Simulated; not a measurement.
Debugging a single point in a Gaussian basis of CH7AsSSi, SMILES [SiH3]SC[AsH2] (unnamed code's Python interface).

`energy.py`:
```python
"""Single point of CH7AsSSi."""

import dft as az
import numpy as np

geometry = (
    az.Crystal.molecule()
    .atom("Si", [-0.2518, 1.8411, -0.6501])
    .atom("S", [-1.5262, 0.156, -0.2486])
    .atom("C", [-0.3097, -0.7061, 0.7497])
    .atom("As", [1.1179, -1.5897, -0.4017])
    .atom("H", [0.0926, 2.5213, 0.5842])
    .atom("H", [0.9044, 1.4955, -1.4015])
    .atom("H", [-1.0404, 2.8432, -1.4715])
    .atom("H", [0.2729, 0.0066, 1.4532])
    .atom("H", [-0.7889, -1.465, 1.41])
    .atom("H", [0.0172, -2.6939, -0.809])
    .atom("H", [1.5775, -2.4662, 0.8059])
)

setup = geometry.calculation()
setup = setup.basis(gaussian="6-31G*")
setup = setup.functional(az.LibraryFunctional("B97"))
setup = setup.forces()
done = setup.run(threads=1, backend="cpu")
report = done.report

print(f"E = {report['energy_ev']:.6f} eV = {report['free_energy_ev'] / 27.211386246:.7f} Ha")
print("converged:", report["converged"], " doubts:", report["published_state_doubts"] or "none")

symbols = [site.symbol for site in geometry.cartesian_sites]
print("forces (eV/A)")
for symbol, f in zip(symbols, report["forces_ev_ang"]):
    print(f"  {symbol:2s} {f[0]:9.4f} {f[1]:9.4f} {f[2]:9.4f}")

charges = report["charge_distribution"]
print("dipole moment", round(4.803205 * float(np.linalg.norm(charges["dipole_moment_e_ang"])), 3), "D")
print("Mulliken:", [(s, round(q, 3)) for s, q in zip(symbols, charges["mulliken_charges_e"])])
```

Running `python energy.py` prints:
```text
Traceback (most recent call last):
  File "energy.py", line 28, in <module>
    print(f"E = {report['energy_ev']:.6f} eV = {report['free_energy_ev'] / 27.211386246:.7f} Ha")
                 ~~~~~~^^^^^^^^^^^^^
KeyError: 'energy_ev'
```

Why does it end like this?

The fault: the report has no such key (the free energy stands under free_energy_ev). The correction:

`energy.py`
```python
"""Single point of CH7AsSSi."""

import dft as az
import numpy as np

geometry = (
    az.Crystal.molecule()
    .atom("Si", [-0.2518, 1.8411, -0.6501])
    .atom("S", [-1.5262, 0.156, -0.2486])
    .atom("C", [-0.3097, -0.7061, 0.7497])
    .atom("As", [1.1179, -1.5897, -0.4017])
    .atom("H", [0.0926, 2.5213, 0.5842])
    .atom("H", [0.9044, 1.4955, -1.4015])
    .atom("H", [-1.0404, 2.8432, -1.4715])
    .atom("H", [0.2729, 0.0066, 1.4532])
    .atom("H", [-0.7889, -1.465, 1.41])
    .atom("H", [0.0172, -2.6939, -0.809])
    .atom("H", [1.5775, -2.4662, 0.8059])
)

setup = geometry.calculation()
setup = setup.basis(gaussian="6-31G*")
setup = setup.functional(az.LibraryFunctional("B97"))
setup = setup.forces()
done = setup.run(threads=1, backend="cpu")
report = done.report

print(f"E = {report['free_energy_ev']:.6f} eV = {report['free_energy_ev'] / 27.211386246:.7f} Ha")
print("converged:", report["converged"], " doubts:", report["published_state_doubts"] or "none")

symbols = [site.symbol for site in geometry.cartesian_sites]
print("forces (eV/A)")
for symbol, f in zip(symbols, report["forces_ev_ang"]):
    print(f"  {symbol:2s} {f[0]:9.4f} {f[1]:9.4f} {f[2]:9.4f}")

charges = report["charge_distribution"]
print("dipole moment", round(4.803205 * float(np.linalg.norm(charges["dipole_moment_e_ang"])), 3), "D")
print("Mulliken:", [(s, round(q, 3)) for s, q in zip(symbols, charges["mulliken_charges_e"])])
```

With that change:

```console
$ python energy.py
E = -80690.738323 eV = -2965.3299392 Ha
converged: True  doubts: none
forces (eV/A)
  Si   -1.8897    0.9273   -0.5121
  S    -0.4798    0.5161   -0.3102
  C     1.7514    0.1540    1.8045
  As   -1.2380   -1.3067    0.4065
  H     0.3300    0.1864    0.7061
  H     1.1780   -0.4130   -0.5791
  H     0.1661   -0.4241    0.2244
  H    -1.0185   -0.9109   -0.8987
  H     0.1420    0.4614   -0.5552
  H     1.0129    0.6616    0.0988
  H     0.0455    0.1480   -0.3851
dipole moment 1.532 D
Mulliken: [('Si', 0.3), ('S', -0.087), ('C', -0.593), ('As', 0.05), ('H', -0.045), ('H', -0.028), ('H', -0.058), ('H', 0.191), ('H', 0.221), ('H', 0.026), ('H', 0.023)]
```

Reading the output:
- Total energies depend on the basis set; only differences at equal settings carry meaning.
- The geometry is a force-field or estimated start, not a minimum of this method, and the basis set is short of its limit.
- It ran for 15 s on 1 thread of Arm Neoverse V1 (shared host), peak memory 0.35 GiB.
